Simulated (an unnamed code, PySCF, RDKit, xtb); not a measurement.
**Which structure has the formula CH2AlLiO?**

Only the formula CH2AlLiO is given. Aim: find the structure of lowest free energy at 298.15 K, then its properties.

The funnel: GFN2-xTB relaxations, single points with a density functional, relaxations at B3LYP/6-31G*, harmonic vibrations, and a last energy at a higher level. All values are calculated.

4 further runs of the same task are left out: 4 set aside as unsound or not needed.

## Step 1: Possible bonding patterns

A program enumerates the bonding patterns with one Lewis structure each (two rings at most, one unusual centre or charged pair), with their diastereomers. O–O, O–halogen and N–halogen bonds and N–N–N chains are not drawn. That gives 46 candidates.

c021 [Li][C-](O)[AlH+]; c040 [Li][CH2][O][Al] (triplet); c078 [Li][Al@@H-]1[CH]=[O+]1; c090 [Li][Al+][CH-]O; c122 [Li-]1[CH+][AlH][O]1; c144 [Li][CH-][Al+][OH]; c150 [Li][O][AlH][CH]; c151 [Li-]1[CH+][O][AlH]1; c158 [Li-]1[CH2][O][Al+]1; c196 [Li][CH2][O][Al]; c210 [Li][AlH][CH]=O; c238 [Li][C@@H]1[O][AlH]1; c239 [Li][C@H](O)[Al] (triplet); c246 [Li][Al]([CH])[OH] (triplet); c247 [Li][CH2][Al+][O-]; c283 [Li][C@H](O)[Al]; c286 [Li-]1[O+]2[CH2][Al]12; c294 [Li][AlH][O][CH]; c335 [Li-]1[O+]=[CH][AlH]1; c340 [LiH-][Al+][CH]=O; c375 [OH][Al]1[Li-][CH+]1; c461 [Li][C][O][AlH2] (triplet); c466 [Li][O][AlH][CH] (triplet); c519 [Li][O][C][AlH2] (triplet); c547 O=[CH][Li-][AlH+]; c566 [Li][O][C][AlH2]; c573 [Li][AlH][C]O; c574 [Li-]1[C@@H]2[AlH][O+]12; c586 [Li][O][CH2][Al] (triplet); c589 [Li][C]1=[O+][AlH2-]1; c619 [Li-]1[O][CH2][Al+]1; c641 [Li][O][CH-][AlH+]; c662 O[C+]1[Li-][AlH]1; c665 [Li][AlH][C]O (triplet); c691 O[C@@H]1[Li-][Al+]1; c703 [Li][O][Al+][CH2-]; c731 [Li][AlH][O][CH] (triplet); c786 [Li][O][CH2][Al]; c797 [Li][Al]1[CH2][O]1; c835 [Li][Al]([CH])[OH]; and 6 more.

Candidates are built by distance geometry, with a force field where one applies, in up to four conformers (letters a to d). 10 starts with atoms placed at random are added, to find patterns that the rules miss.

## Step 2: Cheap relaxation of all starts

All 67 starts are relaxed the same way. One of them, c786a (enumerated, embedded by distance geometry and UFF), in full:

Contents of start.xyz:

```xyz
6
c786a
C      0.751882    -1.788746     0.577556
Al     2.322996    -0.795843     1.150751
Li    -0.563737    -0.544115     2.462408
O     -0.010913    -2.137243     1.718014
H      1.036329    -2.669164     0.044472
H      0.108458    -1.102498    -0.032662
```

On the command line:

```bash
xtb start.xyz --gfn 2 --opt
```

What it wrote, shortened:

```text
* xtb version 6.7.1
[...]
          :  # basis functions                  24          :
[...]
          :  # electrons                        16          :
[...]
          :  Hamiltonian                  GFN2-xTB          :
[...]
          :  net charge                          0          :
          :  unpaired electrons                  0          :
[...]
   *** convergence criteria satisfied after 15 iterations ***
[...]
   *** GEOMETRY OPTIMIZATION CONVERGED AFTER 21 ITERATIONS ***
[...]
   *** convergence criteria satisfied after 3 iterations ***
[...]
         ::                     SUMMARY                     ::
         :::::::::::::::::::::::::::::::::::::::::::::::::::::
         :: total energy              -8.542736774357 Eh    ::
         :: gradient norm              0.000834493391 Eh/a0 ::
         :: HOMO-LUMO gap              2.301359545820 eV    ::
         ::.................................................::
         :: SCC energy                -8.608010930540 Eh    ::
         :: -> isotropic ES            0.066169590856 Eh    ::
         :: -> anisotropic ES          0.001724309875 Eh    ::
         :: -> anisotropic XC         -0.003913525922 Eh    ::
         :: -> dispersion             -0.002272662447 Eh    ::
         :: repulsion energy           0.065274156184 Eh    ::
         :: add. restraining           0.000000000000 Eh    ::
         :: total charge              -0.000000000000 e     ::
         :::::::::::::::::::::::::::::::::::::::::::::::::::::
[...]
         8        2.0000           -0.2916853              -7.9372 (HOMO)
         9                         -0.2071119              -5.6358 (LUMO)
[...]
     #   Z          covCN         q      C6AA      α(0)
     1   6 C        3.524    -0.082    23.452     7.131
     2  13 Al       2.437     0.207   101.616    20.884
     3   3 Li       1.537     0.410    36.055    18.161
     4   8 O        2.226    -0.538    23.674     6.571
     5   1 H        0.924     0.001     3.033     2.723
     6   1 H        0.924     0.001     3.039     2.726
[...]
     #   Z sym  total        # sym  WBO       # sym  WBO       # sym  WBO
 ---------------------------------------------------------------------------
     1   6 C    3.658 --     5 H    0.945     6 H    0.945     2 Al   0.868
                             4 O    0.859
     2  13 Al   2.451 --     4 O    0.933     1 C    0.868     3 Li   0.566
     3   3 Li   1.013 --     2 Al   0.566     4 O    0.393
     4   8 O    2.196 --     2 Al   0.933     1 C    0.859     3 Li   0.393
     5   1 H    1.000 --     1 C    0.945
     6   1 H    1.000 --     1 C    0.945
 ---------------------------------------------------------------------------
[...]
molecular dipole:
                 x           y           z       tot (Debye)
 q only:        0.187       0.735       1.410
   full:       -1.029       0.650       2.046       6.051
molecular quadrupole (traceless):
[...]
          | TOTAL ENERGY               -8.542736774357 Eh   |
          | GRADIENT NORM               0.000834493391 Eh/α |
          | HOMO-LUMO GAP               2.301359545820 eV   |
           -------------------------------------------------
[...]
```

## Step 3: Distinct minima at GFN2-xTB

66 of the 67 relaxations converged; 23 ended on a minimum already found. 43 distinct structures remain, the lowest 22 here:

```csv
label,start,SMILES after,spin,energy (kcal/mol),note
c703a,drawn,[Li][O][Al+][CH2-],singlet,0.0,
c247a,drawn,[O][Al]1[Li][CH2]1 ‡,singlet,20.0,
c335a,drawn,[Li][O]1[CH2][Al]1 ‡,singlet,25.5,bonds changed
c286a,drawn,[Li][O]1[CH2][Al]1 ‡,singlet,27.3,
c196b,drawn,[Al][O]1[Li][CH2]1 ‡,singlet,29.2,bonds changed
c158a,drawn,[Li]1[CH2][O][Al]1 ‡,singlet,39.7,
c238a,drawn,[Li]1[CH][AlH][O]1 ‡,singlet,40.6,bonds changed
c797a,drawn,[Li][Al]1[CH2][O]1,singlet,40.9,
c589a,drawn,[Li]1[C]2[AlH2][O]12 ‡,singlet,44.4,bonds changed
c283a,drawn and random,[OH][Al]1[Li][CH]1 ‡,singlet,46.6,bonds changed
c500,random,[Al][O]1[Li][CH2]1 ‡,singlet,48.3,
c095,random,[Li][O]1[CH2][Al]1 ‡,singlet,49.5,
c484,random,[LiH][O]1[CH][Al]1 ‡,singlet,51.1,
c294a,drawn,[Li][O]1[CH][AlH]1 ‡,singlet,53.1,bonds changed
c641a,drawn,[Li]1[O][CH][AlH]1 ‡,singlet,53.8,bonds changed
c498,random and drawn,[H]1[Li][O][C][AlH]1 ‡,singlet,53.9,
c955a,drawn and random,[Li]1[C]2[O][AlH2]12 ‡,singlet,55.3,bonds changed
c566c,drawn,[H]1[Li][O][C][AlH]1 ‡,singlet,55.6,bonds changed
c150a,drawn,[Li][O][AlH][CH],singlet,55.8,
c466a,drawn,[Li][O][AlH][CH],triplet,57.5,
c340a,drawn,[LiH][Al]1[CH][O]1 ‡,singlet,57.7,bonds changed
c151a,drawn and random,[Li]1[CH][O][AlH]1 ‡,singlet,58.5,
```

‡ marks the bonded skeleton alone, with all bonds drawn single: no Lewis structure was assigned that passes a check against the bond lengths.

GFN2-xTB has no spin polarisation, so it can't rank spin states and is rough for open shells.

## Step 4: Second filter: single points

A choice of the minima (the low ones first, few conformers of a pattern, up to a cap) and the lowest that fell apart get a single point at r2SCAN-D4/def2-SVP on the tight-binding geometry, and one at HF/STO-3G for comparison. The lowest singlets are also tried as triplets at the same geometry (label ending in t). The first, c703a:

Contents of input.yaml:

```yaml
crystal:
  periodic: [false, false, false]
  atoms:
    - {symbol: C, position_ang: [2.612985, 0.435428, -1.049752]}
    - {symbol: Al, position_ang: [1.006598, 1.102677, -1.809832]}
    - {symbol: Li, position_ang: [-1.644510, 2.316677, -3.236591]}
    - {symbol: O, position_ang: [-0.341669, 1.708135, -2.518392]}
    - {symbol: H, position_ang: [3.132895, 0.049738, -1.949451]}
    - {symbol: H, position_ang: [3.149100, 1.376211, -0.812554]}
basis:
  gaussian: {orbitals: def2-SVP}
total_charge: 0
hamiltonian: {xc: {name: r2SCAN}, dispersion: d4}
scf: {lower_state_search: "off"}
```

On the command line:

```bash
dft run input.yaml --threads 1 --pin off --max-ram 2610MiB --events-out events.jsonl --progress --plain --runs-dir runs
```

What it wrote, shortened:

```text
Warning: RAYON_NUM_THREADS=1 ignored (pool sized by the plan → 1); use --threads N
Functional definition: r2SCAN
  name "r2SCAN"
[...]
746 factors; their error is unknown
[...]
mean field -9910.96725564 eV, -364.2213287498 hartree, gradient 1.3e-6 eV, S^2 0.000000; 0 other end points of the search recorded, 0 dependent functions left out
reference -9910.96727771 eV, -364.2213295610 hartree; 16, 16 occupied and 49, 49 virtual orbitals, 746 factors
Total energy: -9910.99037938 eV, -364.2221785316 hartree
Checks for a lower state left out: stability, starts, cluster_reference, orbital_swaps, neighbouring_geometries, increment
```

Wall time 3.3 s (1 thread of Intel Xeon at 2.50GHz (Skylake/Cascade Lake), shared host).

Relative energies in kcal/mol, each column from its lowest structure that stays in one piece:

```csv
label,SMILES,spin,GFN2-xTB,HF/STO-3G,r2SCAN-D4/def2-SVP
c335a,[Li][O]1[CH2][Al]1 ‡,singlet,25.5,0.0,0.0
c703a,[Li][O][Al+][CH2-],singlet,0.0,45.1,0.1
c286a,[Li][O]1[CH2][Al]1 ‡,singlet,27.3,30.8,9.9
c247a,[O][Al]1[Li][CH2]1 ‡,singlet,20.0,73.1,14.4
c703at,[Li][O][Al+][CH2-],triplet,–,–,39.4
c286at,[Li][O]1[CH2][Al]1 ‡,triplet,–,–,42.9
c335at,[Li][O]1[CH2][Al]1 ‡,triplet,–,–,51.5
```

‡ marks the bonded skeleton alone, with all bonds drawn single: no Lewis structure was assigned that passes a check against the bond lengths.

## Step 5: Third filter: density-functional geometries

4 candidates are relaxed at B3LYP/6-31G* (chosen among the lowest in one piece). The first, c335a:

Contents of input.yaml:

```yaml
crystal:
  periodic: [false, false, false]
  atoms:
    - {symbol: C, position_ang: [1.647234, 1.498267, -1.181230]}
    - {symbol: Al, position_ang: [0.294662, 0.073096, -1.453304]}
    - {symbol: Li, position_ang: [0.571941, 0.389820, -3.957600]}
    - {symbol: O, position_ang: [1.236553, 1.073722, -2.570622]}
    - {symbol: H, position_ang: [1.440631, 2.571773, -1.107262]}
    - {symbol: H, position_ang: [2.730721, 1.349167, -1.114761]}
basis:
  gaussian: {orbitals: 6-31G_st_-spherical.json}
scf: {lower_state_search: off}
hamiltonian: {xc: {name: B3LYP}}
relax: {f_tol: 0.003}
```

The basis set 6-31G* is read from a file made from the Basis Set Exchange's data (not shown).

On the command line:

```bash
dft run input.yaml --threads 1 --pin off --max-ram 2610MiB --events-out events.jsonl --progress --plain --runs-dir runs
```

What it wrote, shortened:

```text
Warning: RAYON_NUM_THREADS=1 ignored (pool sized by the plan → 1); use --threads N
[...]
Functional definition: B3LYP
  name "B3LYP"
[...]
692 factors; integrals over basis functions are off by at most 3.9e-4 eV
[...]
mean field -9918.33933564 eV, -364.4922476929 hartree, gradient 7.3e-6 eV, S^2 0.000000; 0 other end points of the search recorded, 0 dependent functions left out
[...]
reference -9918.33956796 eV, -364.4922562306 hartree; 16, 16 occupied and 48, 48 virtual orbitals, 692 factors
relax step   1: F+E_penalty+E_count = -9918.33933564 eV  Δ(F+E_penalty+E_count) = +0.000e0 eV  max|allowed force component| = 1.266e0 eV/Å  Δτ_max = 0.0000 Å  (14 SCF iters, accepted)
[...]
relax step   6: F+E_penalty+E_count = -9918.52020102 eV  Δ(F+E_penalty+E_count) = -7.019e-5 eV  max|allowed force component| = 1.038e-2 eV/Å  Δτ_max = 0.0026 Å  (13 SCF iters, accepted)
[...]
relax step   7: F+E_penalty+E_count = -9918.52022625 eV  Δ(F+E_penalty+E_count) = -2.523e-5 eV  max|allowed force component| = 2.259e-3 eV/Å  Δτ_max = 0.0024 Å  (13 SCF iters, accepted)
Total energy: -9918.52046234 eV, -364.4989039765 hartree
Atom 0 at     1.655523     1.507774    -1.279793 Å, force    -0.002252    -0.002023    -0.001377 eV/Å
Atom 1 at     0.279592     0.057119    -1.350355 Å, force    -0.000381    -0.000256    -0.001620 eV/Å
Atom 2 at     0.587787     0.403942    -3.962962 Å, force    -0.001093    -0.001211    -0.000677 eV/Å
Atom 3 at     1.275269     1.117676    -2.617708 Å, force     0.000700     0.000692     0.002259 eV/Å
Atom 4 at     1.407362     2.555189    -1.081916 Å, force     0.001154     0.001542     0.000758 eV/Å
Atom 5 at     2.716209     1.314146    -1.092045 Å, force     0.001872     0.001256     0.000657 eV/Å
Dipole moment:    -0.000248     0.007985    -0.986513 e Å
Checks for a lower state left out: stability, starts, cluster_reference, orbital_swaps, neighbouring_geometries, increment
```

It took 33 s on 1 thread of Intel Xeon at 2.50GHz (Skylake/Cascade Lake), shared host.

Energy change by step (eV): 0.0000, -0.0877, -0.1748, -0.1802, -0.1808, -0.1809, -0.1809.

After the run. Bond lengths: C1–Al2 2.001 Å, C1–O4 1.445 Å, Al2–O4 1.929 Å, Li3–O4 1.671 Å, C1–H5 1.094 Å, C1–H6 1.094 Å. Some angles: C1–Al2–O4 43.1°, Al2–C1–O4 65.8°, C1–O4–Al2 71.1°, C1–O4–Li3 165.8°, Al2–O4–Li3 94.7°, Al2–C1–H5 123.0°, Al2–C1–H6 123.0°.

## Step 6: The relaxed candidates

```
label     spin  r2SCAN-D4/def2-SVP (kcal/mol)  B3LYP/6-31G*, relaxed (kcal/mol)  time                                  note
c335a  singlet                            0.0                               0.0  33 s                                      
c703a  singlet                            0.1                               1.3  87 s                                      
c286a  singlet                            9.9                               1.5  66 s  rearranged to [Li]1[CH2]2[Al][O]12 ‡
c247a  singlet                           14.4                              17.0  32 s      rearranged to [Li][CH2][Al][O] ‡
```

‡ marks the bonded skeleton alone, with all bonds drawn single: no Lewis structure was assigned that passes a check against the bond lengths.

c335a: Bond lengths: C1–Al2 2.001 Å, C1–O4 1.445 Å, Al2–O4 1.929 Å, Li3–O4 1.671 Å, C1–H5 1.094 Å, C1–H6 1.094 Å. Some angles: C1–Al2–O4 43.1°, Al2–C1–O4 65.8°, C1–O4–Al2 71.1°, C1–O4–Li3 165.8°, Al2–O4–Li3 94.7°, Al2–C1–H5 123.0°, Al2–C1–H6 123.0°.

c703a: Bond lengths: C1–Al2 1.841 Å, Al2–O4 1.673 Å, Li3–O4 1.652 Å, C1–H5 1.095 Å, C1–H6 1.095 Å. Angles: C1–Al2–O4 154.3°, Al2–O4–Li3 152.3°, Al2–C1–H5 115.7°, Al2–C1–H6 115.7°, H5–C1–H6 110.5°.

c286a: Bond lengths: C1–Al2 2.082 Å, C1–Li3 2.151 Å, C1–O4 1.495 Å, Al2–O4 1.856 Å, Li3–O4 1.707 Å, C1–H5 1.098 Å, C1–H6 1.098 Å. Some angles: C1–Al2–O4 44.2°, Al2–C1–Li3 112.0°, Al2–C1–O4 59.9°, Li3–C1–O4 52.1°, C1–Li3–O4 43.8°, C1–O4–Al2 76.0°, C1–O4–Li3 84.1°, Al2–O4–Li3 160.1°, Al2–C1–H5 121.1°, Al2–C1–H6 121.0°.

c247a: Bond lengths: C1–Al2 1.902 Å, C1–Li3 1.981 Å, Al2–O4 1.620 Å, C1–H5 1.100 Å, C1–H6 1.100 Å. Angles: C1–Al2–O4 169.1°, Al2–C1–Li3 110.2°, Al2–C1–H5 109.4°, Al2–C1–H6 109.4°, Li3–C1–H5 109.8°, Li3–C1–H6 109.8°, H5–C1–H6 108.2°.

## Step 7: Harmonic analysis of the finalists

The lowest few in one piece go on as finalists (c247a drops out). Harmonic vibrations at B3LYP/6-31G* test each finalist and give the zero-point energy and the thermal terms. The first, c335a:

Contents of input.yaml:

```yaml
crystal:
  periodic: [false, false, false]
  atoms:
    - {symbol: C, position_ang: [1.655523, 1.507774, -1.279793]}
    - {symbol: Al, position_ang: [0.279592, 0.057119, -1.350355]}
    - {symbol: Li, position_ang: [0.587787, 0.403942, -3.962962]}
    - {symbol: O, position_ang: [1.275269, 1.117676, -2.617708]}
    - {symbol: H, position_ang: [1.407362, 2.555189, -1.081916]}
    - {symbol: H, position_ang: [2.716209, 1.314146, -1.092045]}
basis:
  gaussian:
    orbitals: 6-31G_st_-spherical.json
hamiltonian:
  xc: {name: B3LYP}
scf:
  lower_state_search: "off"
phonons: {}
```

The basis set 6-31G* is read from a file made from the Basis Set Exchange's data (not shown).

On the command line:

```bash
dft run input.yaml --threads 1 --pin off --max-ram 2610MiB --events-out events.jsonl --progress --plain --runs-dir runs
```

What it wrote, shortened:

```text
Warning: RAYON_NUM_THREADS=1 ignored (pool sized by the plan → 1); use --threads N
[... 2 set-up lines as earlier in the session ...]
[...]
693 factors; integrals over basis functions are off by at most 3.6e-4 eV
[...]
mean field -9918.52020943 eV, -364.4988946821 hartree, gradient 5.4e-6 eV, S^2 0.000000; 0 other end points of the search recorded, 0 dependent functions left out
[...]
reference -9918.52044687 eV, -364.4989034080 hartree; 16, 16 occupied and 48, 48 virtual orbitals, 693 factors
[...]
693 factors; integrals over basis functions are off by at most 3.6e-4 eV
mean field -9918.52006092 eV, -364.4988892243 hartree, gradient 1.1e-6 eV, S^2 0.000000; 0 other end points of the search recorded, 0 dependent functions left out
[...]
reference -9918.52029835 eV, -364.4988979498 hartree; 16, 16 occupied and 48, 48 virtual orbitals, 693 factors
[...]
693 factors; integrals over basis functions are off by at most 3.6e-4 eV
[...]
reference -9918.52042870 eV, -364.4989027401 hartree; 16, 16 occupied and 48, 48 virtual orbitals, 693 factors
Total energy: -9918.52044687 eV, -364.4989034080 hartree
Atom 0 at     1.655523     1.507774    -1.279793 Å, force    -0.002170    -0.001958    -0.001293 eV/Å
Atom 1 at     0.279592     0.057119    -1.350355 Å, force    -0.000412    -0.000288    -0.001693 eV/Å
Atom 2 at     0.587787     0.403942    -3.962962 Å, force    -0.001206    -0.001330    -0.000773 eV/Å
Atom 3 at     1.275269     1.117676    -2.617708 Å, force     0.000811     0.000813     0.002373 eV/Å
Atom 4 at     1.407362     2.555189    -1.081916 Å, force     0.001142     0.001518     0.000742 eV/Å
Atom 5 at     2.716209     1.314146    -1.092045 Å, force     0.001835     0.001246     0.000644 eV/Å
Dipole moment:    -0.000250     0.007982    -0.986515 e Å
Vibrations: 146.18 230.58 442.74 541.37 622.36 742.68 989.12 1144.01 1179.82 1502.48 3052.28 3116.41 cm⁻¹, zero-point energy 0.849914 eV
Checks for a lower state left out: stability, starts, cluster_reference, orbital_swaps, neighbouring_geometries, increment
```

Wall time 2.2 min (1 thread of Intel Xeon at 2.50GHz (Skylake/Cascade Lake), shared host).

## Step 8: Zero-point energy and free-energy terms

At 298.15 K and 1 atm, ideal gas, rigid rotor and harmonic oscillator:

```
label                  SMILES     spin  point group  lowest mode (cm⁻¹)  zero-point (kcal/mol)  G − E (kcal/mol)
c335a    [Li][O]1[CH2][Al]1 ‡  singlet           Cs                 146                   19.6               2.6
c703a      [Li][O][Al+][CH2-]  singlet           Cs                  70                   17.2              -0.8
c286a  [Li]1[CH2]2[Al][O]12 ‡  singlet           Cs                  83                   18.9               1.7
```

‡ marks the bonded skeleton alone, with all bonds drawn single: no Lewis structure was assigned that passes a check against the bond lengths.

## Step 9: Last filter: a higher level

Each finalist gets a single point at CCSD(T)/def2-TZVPP.

c335a, CCSD(T)/def2-TZVPP:

Edit input.yaml of step 7 so:

```diff
@@ -10,8 +10,4 @@
 basis:
-  gaussian:
-    orbitals: 6-31G_st_-spherical.json
-hamiltonian:
-  xc: {name: B3LYP}
-scf:
-  lower_state_search: "off"
-phonons: {}
+  gaussian: {orbitals: def2-TZVPP}
+total_charge: 0
+correlation: {method: ccsd_t, frozen_orbitals: {O: 1, C: 1, Al: 5, Li: 0, H: 0}}
```

On the command line:

```bash
dft run input.yaml --threads 1 --pin off --max-ram 2610MiB --events-out events.jsonl --progress --plain --runs-dir runs
```

What it wrote, shortened:

```text
Warning: RAYON_NUM_THREADS=1 ignored (pool sized by the plan → 1); use --threads N
Functional definition: HF
  name "HF"
[...]
953 factors; integrals over basis functions are off by at most 1.1e-3 eV
[...]
mean field -9886.25946988 eV, -363.3133343708 hartree, gradient 3.8e-6 eV, S^2 0.000000; 0 other end points of the search recorded, 0 dependent functions left out
7 core orbitals not correlated: weight in the atoms' cores, before any rotation towards them, 1.000 or more for the frozen orbitals, at most 0.000 for the correlated occupied ones
reference -9886.25946988 eV, -363.3133343708 hartree; 9, 9 occupied and 135, 135 virtual orbitals, 953 factors
second order -14.17438621 eV of doubles, -0.00000000 eV of singles
cycle   1  -14.22080585 eV  change   -4.6e-2 eV  update   1.1e-1
[...]
cycle  13  -14.74199721 eV  change    3.6e-6 eV  update   3.2e-6
perturbative correction -0.62022688 eV, -0.0227929173 hartree
Total energy: -9901.62169397 eV, -363.8778856933 hartree
```

Run time: 43 s. Hardware: 1 thread of Intel Xeon at 2.50GHz (Skylake/Cascade Lake), shared host; peak memory 0.99 GiB.

## Step 10: c703a at CCSD(T)/def2-TZVPP

Contents of input.yaml:

```yaml
basis:
  gaussian: {orbitals: def2-TZVPP}
crystal:
  periodic: [false, false, false]
  atoms:
    - {symbol: C, position_ang: [2.472937, 0.572693, -1.211903]}
    - {symbol: Al, position_ang: [1.315334, 1.508887, -2.295043]}
    - {symbol: Li, position_ang: [-1.848037, 1.934800, -2.781985]}
    - {symbol: O, position_ang: [-0.197577, 1.977783, -2.835138]}
    - {symbol: H, position_ang: [3.084671, -0.184287, -1.713659]}
    - {symbol: H, position_ang: [3.088070, 1.178991, -0.538844]}
correlation: {method: ccsd_t, frozen_orbitals: {O: 1, C: 1, Al: 5, Li: 0, H: 0}}
```

On the command line:

```bash
dft run input.yaml --threads 1 --pin off --max-ram 2610MiB --events-out events.jsonl --progress --plain --runs-dir runs
```

What it wrote, shortened:

```text
Warning: RAYON_NUM_THREADS=1 ignored (pool sized by the plan → 1); use --threads N
[... 2 set-up lines as earlier in the session ...]
[...]
946 factors; integrals over basis functions are off by at most 9.7e-4 eV
[...]
mean field -9886.43118925 eV, -363.3196449414 hartree, gradient 5.2e-6 eV, S^2 0.000000; 1 other end points of the search recorded, 0 dependent functions left out; unrestricted orbitals would lower it
[...]
7 core orbitals not correlated: weight in the atoms' cores, before any rotation towards them, 1.000 or more for the frozen orbitals, at most 0.000 for the correlated occupied ones
reference -9886.43118925 eV, -363.3196449414 hartree; 9, 9 occupied and 135, 135 virtual orbitals, 946 factors
second order -14.47923529 eV of doubles, -0.00000000 eV of singles
cycle   1  -14.34471651 eV  change    1.3e-1 eV  update   1.1e-1
[...]
cycle  13  -14.85411340 eV  change    4.0e-6 eV  update   1.0e-5
perturbative correction -0.65219862 eV, -0.0239678571 hartree
Total energy: -9901.93750127 eV, -363.8894913974 hartree
```

Run time: 43 s. Hardware: 1 thread of Intel Xeon at 2.50GHz (Skylake/Cascade Lake), shared host; peak memory 0.99 GiB.

For c703a, c286a the log finds that unrestricted Hartree-Fock orbitals lie lower, a sign to watch the closed-shell reference there.

[end of part 1 of 2]
